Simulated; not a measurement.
# SnO (tin(ii) oxide) at 5 levels

Wanted: a comparison of 5 runs (HF/STO-3G, UHF/STO-3G, B3LYP/STO-3G, r2SCAN/STO-3G, UMP2/STO-3G) of SnO (tin(ii) oxide). 

The results are computed with an electronic-structure code.

53 further runs of the same task are left out: 19 that didn't finish, 34 set aside as unsound or not needed.

## Step 1: The structure to begin with

SnO has 2 atoms, charge 0, and is taken as a singlet. SMILES: `[O]=[Sn]`. The Sn2–O1 distance was set to 4.544 Å, away from the relaxed value.

## Step 2: A single-point energy at HF/STO-3G (run 1)

File molecule.yaml:

```yaml
crystal:
  periodic: [false, false, false]
  atoms:
    - {symbol: O, position_ang: [-0.000000, 0.000000, -2.733640]}
    - {symbol: Sn, position_ang: [0.000000, -0.000000, 1.810660]}
basis:
  gaussian:
    orbitals: STO-3G
hamiltonian:
  xc: hf
accuracy: high
```

Run with:

```console
$ dft run molecule.yaml --threads 1 --pin off --max-ram 3480MiB --events-out events.jsonl --progress --plain --runs-dir runs
```

What it wrote:

```text
Warning: RAYON_NUM_THREADS=1 ignored (pool sized by the plan → 1); use --threads N
Functional definition: HF
  name "HF"
  exchange = exact_x
  correlation = 0
522 factors; integrals over basis functions are off by at most 6.8e-9 eV
mean field evaluation 1: about -164232.3409 eV, gradient 5.2e0 eV
mean field evaluation 2: about -164232.3527 eV, gradient 5.2e0 eV
mean field evaluation 4: about -164232.2076 eV, gradient 6.4e0 eV
mean field evaluation 8: about -164269.5798 eV, gradient 8.7e-1 eV
mean field evaluation 16: about -164269.5816 eV, gradient 4.5e-2 eV
mean field evaluation 32: about -164269.5634 eV, gradient 2.5e-1 eV
mean field evaluation 64: about -164269.5497 eV, gradient 7.3e-2 eV
mean field -164269.58861694 eV, -6036.7960357461 hartree, gradient 2.6e-10 eV, S^2 0.000000; 4 other end points of the search recorded, 0 dependent functions left out
reference -164269.58861694 eV, -6036.7960357461 hartree; 29, 29 occupied and 3, 3 virtual orbitals, 522 factors
Total energy: -164269.58861694 eV, -6036.7960357461 hartree
```

Wall time 0.6 s (1 thread of Arm Neoverse V2, shared host); peak memory 0.096 GiB.

## Step 3: The energy at UHF/STO-3G (run 2)

File in.yaml:

```yaml
basis:
  gaussian:
    orbitals: STO-3G
crystal:
  periodic: [false, false, false]
  atoms:
    - {symbol: O, position_ang: [-0.000000, 0.000000, -2.733640]}
    - {symbol: Sn, position_ang: [0.000000, -0.000000, 1.810660]}
magnetization:
  spin_polarized: true
hamiltonian:
  xc: hf
accuracy: high
```

Run with:

```console
$ dft run in.yaml --threads 1 --pin off --max-ram 3480MiB --events-out events.jsonl --progress --plain --runs-dir runs
```

What it wrote (excerpt; [...] marks lines left out):

```text
Warning: RAYON_NUM_THREADS=1 ignored (pool sized by the plan → 1); use --threads N
[... 2 set-up lines as earlier in the session ...]
[...]
522 factors; integrals over basis functions are off by at most 6.8e-9 eV
[...]
mean field -164275.42508423 eV, -6037.0105219631 hartree, gradient 4.8e-9 eV, S^2 2.000008; 9 other end points of the search recorded, 0 dependent functions left out
reference -164275.42508423 eV, -6037.0105219631 hartree; 29, 29 occupied and 3, 3 virtual orbitals, 522 factors
Total energy: -164275.42508423 eV, -6037.0105219631 hartree
```

Wall time 4.2 s (1 thread of Arm Neoverse V2, shared host); peak memory 0.13 GiB.

Runs 3 to 4 aren't shown in full; the table further down has their settings and results.

## Step 4: A single-point energy at UMP2/STO-3G (run 5)

molecule.yaml: that of step 2 with these lines changed.

```diff
@@ -8,4 +8,8 @@
     orbitals: STO-3G
-hamiltonian:
-  xc: hf
+magnetization:
+  spin_polarized: true
+  initial_magnetization: 0
+correlation:
+  method: mp2
+  frozen_orbitals: {O: 1, Sn: 18}
 accuracy: high
```

Run with:

```console
$ dft run molecule.yaml --threads 1 --pin off --max-ram 3480MiB --events-out events.jsonl --progress --plain --runs-dir runs
```

What it wrote (excerpt; [...] marks lines left out):

```text
Warning: RAYON_NUM_THREADS=1 ignored (pool sized by the plan → 1); use --threads N
[... 2 set-up lines as earlier in the session ...]
[...]
522 factors; integrals over basis functions are off by at most 6.8e-9 eV
[...]
mean field -164275.42508423 eV, -6037.0105219631 hartree, gradient 4.8e-9 eV, S^2 2.000008; 19 other end points of the search recorded, 0 dependent functions left out
19 core orbitals not correlated: weight in the atoms' cores, before any rotation towards them, 1.000 or more for the frozen orbitals, at most 0.000 for the correlated occupied ones
reference -164275.42508423 eV, -6037.0105219631 hartree; 10, 10 occupied and 3, 3 virtual orbitals, 522 factors
second order -0.20017624 eV of doubles, -0.00000000 eV of singles
Total energy: -164275.62526048 eV, -6037.0178783044 hartree
```

Wall time 6 s (1 thread of Arm Neoverse V2, shared host); peak memory 0.13 GiB.

## Step 5: Overview of the runs

```
run          level  frozen core orbitals   energy (Eh)  wall time
  1      HF/STO-3G                     –  -6036.796036      0.6 s
  2     UHF/STO-3G                     –  -6037.010522      4.2 s
  3   B3LYP/STO-3G                     –  -6039.052776       13 s
  4  r2SCAN/STO-3G                     –  -6039.243170       24 s
  5    UMP2/STO-3G                    19  -6037.017878        6 s
```

## Step 6: Outcome

| quantity | value |
| --- | --- |
| run 5: total energy | -6037.01788 Eh |
| run 5: correlation energy (19 core orbitals frozen) | -7.4 mEh |
| run 5: ⟨S²⟩ of the reference determinant | 2.000 |

In words: Totals of different functionals can't be ranked against each other. In runs 1, 2, 3, 4, 5 the basis is minimal, so the values are rough. In runs 1, 3, 4 a closed-shell determinant meets a far-stretched bond, which it describes badly. In runs 1, 2, 3, 4, 5 relativity is left out where basis or elements ask for it. Spin contamination of the reference: run 2 ⟨S²⟩ = 2.00, run 5 ⟨S²⟩ = 2.00. Where it is this large, the reference is a mixture of spin states, and values that rest on it are in doubt. All runs together took 47 s, the longest 24 s.
